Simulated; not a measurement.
# Mg10SiSn4: levels at named points, part 2 of 3

Aim: the gap, band edges and levels at named points of Mg10SiSn4.

DFT PBEsol, scalar-relativistic, plane waves, PAW.

## (3) The relaxation

input.yaml: that of step 2 with these lines changed.

```diff
@@ -24,3 +24,3 @@
 kpoints:
-  mp_grid: { grid: [4, 4, 4] }
+  mp_grid: { grid: [6, 6, 6] }
 hamiltonian:
@@ -33 +33,6 @@
   eigenvalues: true
+relax:
+  adjacent_minimum: "off"
+  f_tol: 0.005
+  max_steps: 80
+  cell: { stress_tol: 0.05 }
```

Run with:

```sh
dft run input.yaml --threads 4 --pin off --max-ram 10240MiB --backend cpu --events-out ev --progress --plain --runs-dir out
```

Standard output:

```text
Warning: RAYON_NUM_THREADS=4 ignored (pool sized by the plan → 4); use --threads N
Engine: dft, x86_64-unknown-linux-gnu
Pseudopotentials: kind: paw
Pseudopotential: Mg, paw, valence charge 10, recommended cutoff 420 eV (normal), Mg.paw
Pseudopotential: Sn, paw, valence charge 14, recommended cutoff 420 eV (normal), Sn.paw
Pseudopotential: Si, paw, valence charge 4, recommended cutoff 420 eV (normal), Si.paw
Functional definition: PBEsol
  exchange = pbesol_x
  correlation = pbesol_c
Crystal: 15 atoms, lattice volume = 370.826 Å³
Basis set: ecut = 420 eV, 7267 PW (Γ), exchange–correlation on 90×120×120 points (8 copies of the dense FFT grid, shifted against one another)
Bands: 96, of which v1, the nominal top of the filled ones, is band 80 counted from 1 (79 counted from 0)
Symmetry: 8 space group operations
Space group: I4/m (ITA 87), of the structure as read, at distance tolerance 7.2e-5 Å
k-points: 36 of 216
Non-local potential: Mg, projectors of the file, l = 0: 3, l = 1: 2, l = 2: 1
Non-local potential: Sn, projectors of the file, l = 0: 2, l = 1: 2, l = 2: 2, l = 3: 2
Non-local potential: Si, projectors of the file, l = 0: 2, l = 1: 2, l = 2: 2
PAW form: soft (Blöchl's): semilocal exchange-correlation on the pseudo side does not see the compensation charge
PAW frozen core: Mg, regenerated for the run's functional, and the local potential with it (the file was generated under x = pbe(κ = 0.804, μ = 0.2195149727645171), c = pbe(β = 0.06672455060314922))
PAW frozen core: Sn, regenerated for the run's functional, and the local potential with it (the file was generated under x = pbe(κ = 0.804, μ = 0.2195149727645171), c = pbe(β = 0.06672455060314922))
PAW frozen core: Si, regenerated for the run's functional, and the local potential with it (the file was generated under x = pbe(κ = 0.804, μ = 0.2195149727645171), c = pbe(β = 0.06672455060314922))
PAW one-centre angular grid: Mg, 110 points (default); XC on 64 Gauss nodes
PAW one-centre angular grid: Sn, 590 points (default); XC on 64 Gauss nodes
PAW one-centre angular grid: Si, 110 points (default); XC on 64 Gauss nodes
Initial density: superposition of atomic densities (neutral atoms: chi_scale 0, normalization atom), corrected by the library's trained network
Initial wavefunctions: pseudopotential atomic-orbital guess
Functional: x = pbesol(κ = 0.804, μ = 0.12345679012345678), c = pbesol(β = 0.046)
SCF iter   1: F=—  HF=-43543.829986 eV  |F-HF|=—  |Δ(HF+E_count)|=         —  Δρ=4.79e-3  dr2=1.73e-1  ethr=1.77e-3  ⟨swp⟩=9.6  Hψ=15131  notcnv=0  defer=1
preconditioner: auto → Kerker (q_TF=auto, 2.372 Å⁻¹)  [metal: Δε(μ)=0.077 eV  Ē_g=6.266 eV  σ=0.100 eV  W_gap=0.40  n_scr=86 (ndim 8)  ℏωp=12.2 eV  f_vac=0.036  D(μ)=0.88/eV (n_scr^D=0)]
SCF iter   2: F=—  HF=-43543.805929 eV  |F-HF|=—  |Δ(HF+E_count)|=   2.41e-2  Δρ=2.91e-3  dr2=7.98e-2  ethr=1.08e-4  ⟨swp⟩=1.0  Hψ=3996  notcnv=0  defer=3
SCF iter   3: F=—  HF=-43543.789079 eV  |F-HF|=—  |Δ(HF+E_count)|=   1.68e-2  Δρ=7.38e-4  dr2=5.68e-3  ethr=4.99e-5  ⟨swp⟩=2.0  Hψ=3843  notcnv=0  defer=3
SCF iter   4: F=—  HF=-43543.789411 eV  |F-HF|=—  |Δ(HF+E_count)|=   3.32e-4  Δρ=3.35e-4  dr2=1.07e-3  ethr=3.55e-6  ⟨swp⟩=2.0  Hψ=3720  notcnv=0  defer=3
SCF iter   5: F=—  HF=-43543.789751 eV  |F-HF|=—  |Δ(HF+E_count)|=   3.40e-4  Δρ=1.21e-4  dr2=1.20e-4  ethr=6.68e-7  ⟨swp⟩=2.0  Hψ=4140  notcnv=0  defer=3
SCF iter   6: F=—  HF=-43543.789795 eV  |F-HF|=—  |Δ(HF+E_count)|=   4.38e-5  Δρ=3.28e-5  dr2=5.25e-6  ethr=7.48e-8  ⟨swp⟩=2.0  Hψ=4575  notcnv=0  defer=3
SCF iter   7: F=—  HF=-43543.789666 eV  |F-HF|=—  |Δ(HF+E_count)|=   1.29e-4  Δρ=9.83e-6  dr2=5.45e-7  ethr=3.28e-9  ⟨swp⟩=2.0  Hψ=4744  notcnv=0  defer=6
SCF iter   8: F=—  HF=-43543.789666 eV  |F-HF|=—  |Δ(HF+E_count)|=   5.79e-8  Δρ=3.28e-6  dr2=1.25e-7  ethr=6.25e-11  ⟨swp⟩=11.8  Hψ=16820  notcnv=0
SCF iter   9: F=-43543.789666 eV  HF=-43543.789666 eV  |F-HF|=7.89e-9  |Δ(HF+E_count)|=   4.48e-9  Δρ=1.26e-6  dr2=2.59e-8  ethr=6.25e-11  ⟨swp⟩=4.0  Hψ=10624  notcnv=0
SCF 1 converged in 9 iterations: F = -43543.789666 eV  dr2 = 2.59e-8
relax step   1: F+E_penalty+E_count = -43543.78966562 eV  Δ(F+E_penalty+E_count) = +0.000e0 eV  max|allowed force component| = 2.770e-1 eV/Å  Δτ_max = 0.0000 Å  P = -0.015 GPa  Ω = 370.826 Å³  (9 SCF iters, dr2 threshold 1.00e-7 eV, accepted)
Crystal: 15 atoms, lattice volume = 370.668 Å³
Initial density: handed on by an earlier stage of this run
Initial wavefunctions: those handed on with the density
iter 1 solved again at ethr=9.57e-5 eV; its pass at ethr=3.10e-3 eV (dr2=1.53e-1 eV) is discarded
SCF iter   1: F=—  HF=-43543.981214 eV  |F-HF|=—  |Δ(HF+E_count)|=         —  Δρ=5.64e-3  dr2=1.54e-1  ethr=9.57e-5  ⟨swp⟩=1.1  Hψ=15685  notcnv=0
preconditioner: auto → Kerker (q_TF=auto, 2.372 Å⁻¹)  [metal: Δε(μ)=0.083 eV  Ē_g=6.282 eV  σ=0.100 eV  W_gap=0.39  n_scr=86 (ndim 8)  ℏωp=12.2 eV  f_vac=0.024  D(μ)=0.64/eV (n_scr^D=0)]
SCF iter   2: F=—  HF=-43543.965227 eV  |F-HF|=—  |Δ(HF+E_count)|=   1.60e-2  Δρ=3.32e-3  dr2=6.12e-2  ethr=9.57e-5  ⟨swp⟩=1.0  Hψ=3456  notcnv=0
SCF iter   3: F=—  HF=-43543.957239 eV  |F-HF|=—  |Δ(HF+E_count)|=   7.99e-3  Δρ=3.70e-4  dr2=1.24e-3  ethr=3.83e-5  ⟨swp⟩=2.0  Hψ=3984  notcnv=0
SCF iter   4: F=—  HF=-43543.957080 eV  |F-HF|=—  |Δ(HF+E_count)|=   1.60e-4  Δρ=1.14e-4  dr2=1.56e-4  ethr=7.76e-7  ⟨swp⟩=2.0  Hψ=4084  notcnv=0
SCF iter   5: F=—  HF=-43543.957065 eV  |F-HF|=—  |Δ(HF+E_count)|=   1.47e-5  Δρ=3.97e-5  dr2=1.57e-5  ethr=9.74e-8  ⟨swp⟩=2.0  Hψ=4723  notcnv=0
SCF iter   6: F=-43543.957063 eV  HF=-43543.957063 eV  |F-HF|=4.89e-7  |Δ(HF+E_count)|=   1.71e-6  Δρ=1.21e-5  dr2=1.25e-6  ethr=9.38e-10  ⟨swp⟩=7.5  Hψ=16064  notcnv=0
SCF 2 converged in 6 iterations: F = -43543.957063 eV  dr2 = 1.25e-6
relax step   2: F+E_penalty+E_count = -43543.95706301 eV  Δ(F+E_penalty+E_count) = -1.674e-1 eV  max|allowed force component| = 1.434e-1 eV/Å  Δτ_max = 0.1398 Å  P = -0.067 GPa  Ω = 370.668 Å³  energy of the carried Pulay correction = +9.261e-6 eV  (6 SCF iters, dr2 threshold 1.50e-6 eV, accepted)
Crystal: 15 atoms, lattice volume = 370.309 Å³
iter 1 solved again at ethr=1.08e-5 eV; its pass at ethr=3.10e-3 eV (dr2=1.73e-2 eV) is discarded
SCF iter   1: F=—  HF=-43543.994185 eV  |F-HF|=—  |Δ(HF+E_count)|=         —  Δρ=1.85e-3  dr2=1.67e-2  ethr=1.08e-5  ⟨swp⟩=2.0  Hψ=15042  notcnv=0
preconditioner: auto → Kerker (q_TF=auto, 2.372 Å⁻¹)  [metal: Δε(μ)=0.097 eV  Ē_g=6.290 eV  σ=0.100 eV  W_gap=0.43  n_scr=86 (ndim 8)  ℏωp=12.2 eV  f_vac=0.023  D(μ)=0.63/eV (n_scr^D=0)]
SCF iter   2: F=—  HF=-43543.992276 eV  |F-HF|=—  |Δ(HF+E_count)|=   1.91e-3  Δρ=1.09e-3  dr2=6.57e-3  ethr=1.05e-5  ⟨swp⟩=1.0  Hψ=3456  notcnv=0
SCF iter   3: F=—  HF=-43543.991307 eV  |F-HF|=—  |Δ(HF+E_count)|=   9.69e-4  Δρ=1.22e-4  dr2=1.57e-4  ethr=4.11e-6  ⟨swp⟩=2.0  Hψ=3964  notcnv=0
SCF iter   4: F=—  HF=-43543.991144 eV  |F-HF|=—  |Δ(HF+E_count)|=   1.63e-4  Δρ=4.53e-5  dr2=2.64e-5  ethr=9.84e-8  ⟨swp⟩=2.1  Hψ=4223  notcnv=0
SCF iter   5: F=—  HF=-43543.991140 eV  |F-HF|=—  |Δ(HF+E_count)|=   4.14e-6  Δρ=1.54e-5  dr2=2.70e-6  ethr=1.65e-8  ⟨swp⟩=2.0  Hψ=4868  notcnv=0
SCF iter   6: F=-43543.991139 eV  HF=-43543.991139 eV  |F-HF|=5.43e-8  |Δ(HF+E_count)|=   3.25e-7  Δρ=5.10e-6  dr2=2.19e-7  ethr=8.03e-10  ⟨swp⟩=7.6  Hψ=13554  notcnv=0
SCF 3 converged in 6 iterations: F = -43543.991139 eV  dr2 = 2.19e-7
relax step   3: F+E_penalty+E_count = -43543.99113935 eV  Δ(F+E_penalty+E_count) = -3.408e-2 eV  max|allowed force component| = 1.533e-2 eV/Å  Δτ_max = 0.0444 Å  P = -0.079 GPa  Ω = 370.309 Å³  energy of the carried Pulay correction = +3.029e-5 eV  (6 SCF iters, dr2 threshold 1.28e-6 eV, accepted)
Crystal: 15 atoms, lattice volume = 369.758 Å³
iter 1 solved again at ethr=1.66e-7 eV; its pass at ethr=3.10e-3 eV (dr2=2.66e-4 eV) is discarded
SCF iter   1: F=—  HF=-43543.992018 eV  |F-HF|=—  |Δ(HF+E_count)|=         —  Δρ=2.49e-4  dr2=2.93e-4  ethr=1.66e-7  ⟨swp⟩=3.1  Hψ=17298  notcnv=0
preconditioner: auto → Kerker (q_TF=auto, 2.373 Å⁻¹)  [metal: Δε(μ)=0.095 eV  Ē_g=6.295 eV  σ=0.100 eV  W_gap=0.42  n_scr=86 (ndim 8)  ℏωp=12.2 eV  f_vac=0.023  D(μ)=0.62/eV (n_scr^D=0)]
SCF iter   2: F=—  HF=-43543.991982 eV  |F-HF|=—  |Δ(HF+E_count)|=   3.61e-5  Δρ=1.43e-4  dr2=1.03e-4  ethr=1.66e-7  ⟨swp⟩=1.0  Hψ=3456  notcnv=0
SCF iter   3: F=—  HF=-43543.991965 eV  |F-HF|=—  |Δ(HF+E_count)|=   1.75e-5  Δρ=1.78e-5  dr2=3.61e-6  ethr=6.45e-8  ⟨swp⟩=2.0  Hψ=4096  notcnv=0
SCF iter   4: F=—  HF=-43543.991805 eV  |F-HF|=—  |Δ(HF+E_count)|=   1.60e-4  Δρ=8.52e-6  dr2=8.23e-7  ethr=2.25e-9  ⟨swp⟩=2.1  Hψ=4350  notcnv=0
SCF iter   5: F=—  HF=-43543.991805 eV  |F-HF|=—  |Δ(HF+E_count)|=   9.15e-8  Δρ=2.53e-6  dr2=6.33e-8  ethr=5.14e-10  ⟨swp⟩=2.1  Hψ=4100  notcnv=0
SCF iter   6: F=-43543.991805 eV  HF=-43543.991805 eV  |F-HF|=8.44e-10  |Δ(HF+E_count)|=   2.49e-9  Δρ=1.08e-6  dr2=8.13e-9  ethr=1.41e-11  ⟨swp⟩=5.2  Hψ=11547  notcnv=0
SCF 4 converged in 6 iterations: F = -43543.991805 eV  dr2 = 8.13e-9
relax step   4: F+E_penalty+E_count = -43543.99180501 eV  Δ(F+E_penalty+E_count) = -6.657e-4 eV  max|allowed force component| = 8.786e-4 eV/Å  Δτ_max = 0.0050 Å  P = -0.009 GPa  Ω = 369.758 Å³  energy of the carried Pulay correction = +6.259e-5 eV  (6 SCF iters, dr2 threshold 2.25e-8 eV, accepted)
Initial wavefunctions: pseudopotential atomic-orbital guess (no wavefunctions were taken with the density)
iter 1 solved again at ethr=7.30e-8 eV; its pass at ethr=3.10e-3 eV (dr2=1.17e-4 eV) is discarded
SCF iter   1: F=—  HF=-43543.991901 eV  |F-HF|=—  |Δ(HF+E_count)|=         —  Δρ=2.11e-6  dr2=1.02e-8  ethr=7.30e-8  ⟨swp⟩=4.0  Hψ=24231  notcnv=0
eigensolver tolerance schedule: the retry pair's looser diagonalisation over-reported the residual by 11476.04 of it (diagonalisation noise at 0.37 of the residual, at the tolerance the schedule requests for it); recorded, not acted on — ethr = c·dr2/N_el stays at c = 1.0e-1
SCF iter   2: F=—  HF=-43543.991749 eV  |F-HF|=—  |Δ(HF+E_count)|=   1.52e-4  Δρ=1.01e-6  dr2=4.55e-9  ethr=6.36e-12  ⟨swp⟩=3.6  Hψ=7827  notcnv=0
SCF iter   3: F=—  HF=-43543.991749 eV  |F-HF|=—  |Δ(HF+E_count)|=   1.23e-9  Δρ=4.65e-7  dr2=1.83e-9  ethr=2.84e-12  ⟨swp⟩=1.0  Hψ=3456  notcnv=0
SCF iter   4: F=-43543.991749 eV  HF=-43543.991749 eV  |F-HF|=1.46e-11  |Δ(HF+E_count)|=  4.22e-10  Δρ=1.62e-7  dr2=1.21e-10  ethr=1.00e-12  ⟨swp⟩=5.6  Hψ=14414  notcnv=0
SCF 5 converged in 4 iterations: F = -43543.991749 eV  dr2 = 1.21e-10
relax step   5: F+E_penalty+E_count = -43543.99174886 eV  Δ(F+E_penalty+E_count) = +5.615e-5 eV  max|allowed force component| = 8.780e-4 eV/Å  Δτ_max = 0.0000 Å  P = -0.009 GPa  Ω = 369.758 Å³  stress off target by 9.46e-3 GPa  SCF on the basis re-selected at this cell (its energy is not comparable with the rows above)  (4 SCF iters)
basis re-selected at this cell: Δ(F+E_penalty+E_count) = +5.615e-5 eV, ΔP = +0.000 GPa vs the last step (what re-selecting the basis moved, of the pressure what is left beyond the Pulay correction that the steps carried, after the strain that the cell walked since its last selection, with what the two solves' SCF thresholds leave and, on support functions, any second-order correction that the steps lacked; it is no measure of the basis error at this ecutwfc). This SCF's stress stands 9.46e-3 GPa from its target on what of the cell is left free (relax.cell.stress_tol is 5.00e-2 GPa) and its largest allowed force component is 8.78e-4 eV/Å (relax.f_tol is 5.00e-3 eV/Å): within both
SCF converged after 4 iterations
Free energy (F): -43543.991749 eV
Harris-Foulkes:  -43543.991749 eV  (|F-HF|=1.46e-11)
Internal energy: -43543.988644 eV  (E = F + TS)
E sigma→0 (E₀):  -43543.990196 eV
Entropy (-TS):   -0.003105 eV (-0.207 meV/atom)
Fermi energy:    6.832102 eV
--- Per-component energies (eV) ---
  E_band       = -3993.479830
  E_kinetic    = 1549.836825
  E_local      = -21039.870731  (includes V_loc(G=0)·N_el)
  E_nonlocal   = 866.916423
  E_hartree    = 8569.596750
  E_xc         = -1856.021453
  E_vxc        = -804.431803  (∫ρ·V_xc dr)
  E_paw        = -19580.326803  (= ΣΔE_a)
  E_vpaw       = -1705.123017  (= ΣTr[D̂ρ^β])
  E_aug_tail   = -0.000026  (compensation charges beyond the density's cutoff)
  E_ewald      = -12055.879171
  E_core_change = 1.759542  (= ΣΔE_core)
  E_smearing   = -0.003105  (= −TS)
  E_closure    = -0.000000  (closes the sum)
  Σ components = -43543.991749   (vs F -43543.991749, Δ=0.00e0)
--- Forces (eV/Å), atoms counted from 1 ---
  atom   1  Mg     0.00000000     0.00000000     0.00000000
  atom   2  Mg     0.00087804    -0.00073093     0.00033870
  atom   3  Mg    -0.00033870     0.00073093     0.00087804
  atom   4  Mg     0.00033870     0.00073093    -0.00087804
  atom   5  Mg    -0.00087804    -0.00073093    -0.00033870
  atom   6  Mg     0.00033870    -0.00073093    -0.00087804
  atom   7  Mg    -0.00087804     0.00073093    -0.00033870
  atom   8  Mg    -0.00000000     0.00000000     0.00000000
  atom   9  Mg     0.00087804     0.00073093     0.00033870
  atom  10  Mg    -0.00033870    -0.00073093     0.00087804
  atom  11  Sn     0.00014754     0.00000000     0.00073343
  atom  12  Sn    -0.00073343    -0.00000000     0.00014754
  atom  13  Sn     0.00073343    -0.00000000    -0.00014754
  atom  14  Sn    -0.00014754    -0.00000000    -0.00073343
  atom  15  Si     0.00000000    -0.00000000     0.00000000
  max |Σ_I F_I| component: 2.39e-18 eV/Å
--- Stress (GPa, compression-positive) ---
       -0.009095      -0.000000      -0.000000
       -0.000000      -0.009460       0.000000
        0.000000       0.000000      -0.009095
  P = ⅓ Tr σ = -0.0092 GPa (-0.092 kbar)
--- Band table (eV; the first three rows and the last of 36) ---
  k-point 0: bands = ["-69.2349", "-69.2344", "-69.1992", "-69.1986", "-69.1986", "-69.1984", "-69.1983", "-69.1982", "-69.1982", "-69.1976", "-36.1798", "-36.1773", "-36.1773", "-36.1764", "-36.1764", "-36.1696", "-36.1491", "-36.1480", "-36.1480", "-36.1479", "-36.1462", "-36.1453", "-36.1447", "-36.1447", "-36.1429", "-36.1429", "-36.1427", "-36.1403", "-36.1390", "-36.1384", "-36.1384", "-36.1373", "-36.1369", "-36.1334", "-36.1334", "-36.1327", "-36.1324", "-36.1308", "-36.1308", "-36.1281", "-14.0181", "-14.0179", "-14.0159", "-14.0159", "-14.0139", "-14.0113", "-14.0113", "-14.0110", "-14.0110", "-14.0107", "-14.0060", "-14.0059", "-13.9778", "-13.9776", "-13.9763", "-13.9763", "-13.9712", "-13.9712", "-13.9705", "-13.9703", "-2.3244", "-0.7222", "-0.6319", "-0.6319", "-0.6311", "2.7786", "2.7786", "2.8319", "2.9538", "3.3789", "3.5730", "3.5730", "3.6288", "4.5729", "4.5729", "4.5846", "4.6018", "6.8011", "6.8253", "6.8253", "8.2324", "8.9140", "8.9664", "8.9664", "9.0248", "9.0248", "9.0442", "9.0963", "9.1699", "9.2051", "9.3255", "9.3255", "9.7240", "9.7383", "9.8868", "9.8868"]
  k-point 1: bands = ["-69.2349", "-69.2344", "-69.1992", "-69.1986", "-69.1986", "-69.1985", "-69.1983", "-69.1982", "-69.1981", "-69.1976", "-36.1798", "-36.1773", "-36.1773", "-36.1764", "-36.1764", "-36.1696", "-36.1491", "-36.1482", "-36.1479", "-36.1476", "-36.1463", "-36.1457", "-36.1447", "-36.1442", "-36.1433", "-36.1430", "-36.1426", "-36.1399", "-36.1390", "-36.1385", "-36.1384", "-36.1373", "-36.1369", "-36.1340", "-36.1334", "-36.1325", "-36.1323", "-36.1309", "-36.1306", "-36.1282", "-14.0183", "-14.0179", "-14.0160", "-14.0158", "-14.0139", "-14.0125", "-14.0114", "-14.0110", "-14.0108", "-14.0095", "-14.0060", "-14.0059", "-13.9779", "-13.9777", "-13.9763", "-13.9763", "-13.9714", "-13.9713", "-13.9703", "-13.9701", "-2.2622", "-1.0016", "-0.6791", "-0.5910", "-0.4691", "2.6060", "2.8951", "2.9405", "3.1030", "3.1217", "3.2450", "3.9449", "4.0773", "4.1799", "4.4633", "5.0201", "5.1297", "6.1929", "6.5455", "6.7419", "8.0290", "8.0934", "8.2625", "8.6440", "8.7885", "8.9019", "8.9547", "9.2894", "9.2998", "9.4867", "9.6952", "9.7056", "10.0087", "10.3832", "10.4553", "10.7018"]
  k-point 2: bands = ["-69.2349", "-69.2344", "-69.1991", "-69.1987", "-69.1986", "-69.1985", "-69.1983", "-69.1982", "-69.1980", "-69.1976", "-36.1798", "-36.1773", "-36.1773", "-36.1764", "-36.1764", "-36.1696", "-36.1491", "-36.1483", "-36.1479", "-36.1472", "-36.1463", "-36.1460", "-36.1448", "-36.1439", "-36.1436", "-36.1430", "-36.1427", "-36.1395", "-36.1387", "-36.1386", "-36.1383", "-36.1374", "-36.1369", "-36.1349", "-36.1334", "-36.1326", "-36.1318", "-36.1309", "-36.1302", "-36.1284", "-14.0188", "-14.0177", "-14.0163", "-14.0157", "-14.0138", "-14.0134", "-14.0116", "-14.0109", "-14.0104", "-14.0084", "-14.0061", "-14.0059", "-13.9780", "-13.9779", "-13.9762", "-13.9761", "-13.9717", "-13.9715", "-13.9701", "-13.9699", "-2.0787", "-1.4078", "-0.6423", "-0.5275", "-0.4589", "2.3535", "2.9168", "2.9664", "3.0275", "3.1398", "3.5831", "4.1995", "4.4485", "4.6146", "4.6427", "5.1711", "5.3719", "5.6826", "5.9593", "6.5222", "7.2146", "7.2479", "7.5303", "8.6018", "8.7337", "8.8872", "9.1205", "9.1442", "9.6826", "9.8126", "9.8351", "10.1234", "10.2821", "10.4366", "10.8189", "10.8923"]
  k-point 35: bands = ["-69.2346", "-69.2346", "-69.1990", "-69.1987", "-69.1986", "-69.1985", "-69.1982", "-69.1982", "-69.1981", "-69.1978", "-36.1769", "-36.1769", "-36.1768", "-36.1768", "-36.1747", "-36.1747", "-36.1471", "-36.1468", "-36.1464", "-36.1463", "-36.1457", "-36.1445", "-36.1444", "-36.1441", "-36.1436", "-36.1425", "-36.1424", "-36.1399", "-36.1398", "-36.1397", "-36.1384", "-36.1379", "-36.1377", "-36.1351", "-36.1339", "-36.1338", "-36.1319", "-36.1318", "-36.1309", "-36.1298", "-14.0173", "-14.0170", "-14.0168", "-14.0155", "-14.0137", "-14.0128", "-14.0120", "-14.0097", "-14.0092", "-14.0092", "-14.0083", "-14.0080", "-13.9776", "-13.9769", "-13.9768", "-13.9758", "-13.9718", "-13.9709", "-13.9709", "-13.9701", "-1.3557", "-1.3326", "-1.1364", "-1.0942", "-0.4948", "2.3515", "2.6443", "2.9029", "3.0073", "3.1035", "3.2499", "4.2840", "4.4998", "4.5809", "5.3439", "5.4247", "5.8174", "5.9243", "5.9874", "6.0392", "8.1551", "8.2850", "8.2888", "8.8119", "8.9334", "9.1201", "9.1426", "9.2179", "9.4200", "9.5885", "9.7402", "9.8368", "9.9686", "10.1297", "10.2717", "10.4028"]
--- Relaxed structure (4 steps of the walk, 4 accepted, 1 SCFs on fresh bases) ---
  F+E_penalty+E_count = -43543.99174886 eV   max|allowed force component| = 8.780e-4 eV/Å   (the final SCF, on the basis selected at the relaxed cell)
  cell:  # Å, volume = 369.7583 Å³
    - [-1.513022401366392e-19, 6.670262398154515, 7.039757752798266e-34]
    - [3.3296799613788597, 3.3351311990772574, 6.659359922757719]
    - [6.659359922757719, 3.3351311990772574, -3.3296799613788597]
  atoms:
    - { symbol: Mg, position: [0.050000000000000044, 0.29999999999999993, 0.1] }
    - { symbol: Mg, position: [0.2334500882424938, 0.5097670353518391, 0.503684486077774] }
    - { symbol: Mg, position: [0.462865425679732, 0.703684486077774, 0.8902329646481608] }
    - { symbol: Mg, position: [0.6567828764056667, 0.8963155139222261, 0.30976703535183914] }
    - { symbol: Mg, position: [0.8469016096721071, 0.09023296464816088, 0.696315513922226] }
    - { symbol: Mg, position: [0.13713457432026782, 0.8963155139222261, 0.30976703535183914] }
    - { symbol: Mg, position: [0.36654991175750623, 0.09023296464816088, 0.696315513922226] }
    - { symbol: Mg, position: [0.5499999999999998, 0.29999999999999993, 0.1] }
    - { symbol: Mg, position: [0.7530983903278927, 0.5097670353518391, 0.503684486077774] }
    - { symbol: Mg, position: [0.943217123594333, 0.703684486077774, 0.8902329646481608] }
    - { symbol: Sn, position: [0.0026387666900204412, -0.0028529318105363034, -0.0024246015695045782] }
    - { symbol: Sn, position: [0.19978583487948415, 0.19757539843049543, 0.40285293181053633] }
    - { symbol: Sn, position: [0.4002141651205159, 0.4024246015695046, 0.7971470681894638] }
    - { symbol: Sn, position: [0.5973612333099796, 0.6028529318105362, 0.20242460156950462] }
    - { symbol: Si, position: [0.7999999999999999, 0.8, 0.5999999999999999] }
```

Wall time 4.5 min (4 threads of Intel Xeon at 2.50GHz (Skylake/Cascade Lake), shared host); peak memory 1.6 GiB.

Relaxation path:

| step | E - E(step 1) (eV/cell) | largest force component (eV/Å) | pressure (GPa) | volume (Å³) |
| --- | --- | --- | --- | --- |
| 1 | 0.0000 | 0.2770 | -0.01 | 370.83 |
| 2 | -0.1674 | 0.1434 | -0.07 | 370.67 |
| 3 | -0.2015 | 0.0153 | -0.08 | 370.31 |
| 4 | -0.2021 | 0.0009 | -0.01 | 369.76 |
| 5 | -0.2021 | 0.0009 | -0.01 | 369.76 |

Step 1 is the start. Step 5 repeats the geometry before it on a plane-wave basis chosen anew for that cell, so its energy need not be comparable with the rows above.

Lengths and angles in the start's conventional setting:

|  | before | after | change |
| --- | --- | --- | --- |
| a (Å) | 10.545 | 10.529 | -0.2 % |
| b (Å) | 10.545 | 10.529 | -0.2 % |
| c (Å) | 6.669 | 6.670 | 0.0 % |
| volume (Å³/atom) | 24.72 | 24.65 | -0.3 % |
| shortest distance (Å) | 2.888 | 2.784 | -3.6 % |
| space group (0.01 Å) | I4/m | I4/m | same |

Forces and stress were held to the start's 8 operations: a distortion of lower symmetry was not tested.

(Part 2 of 3 ends here.)
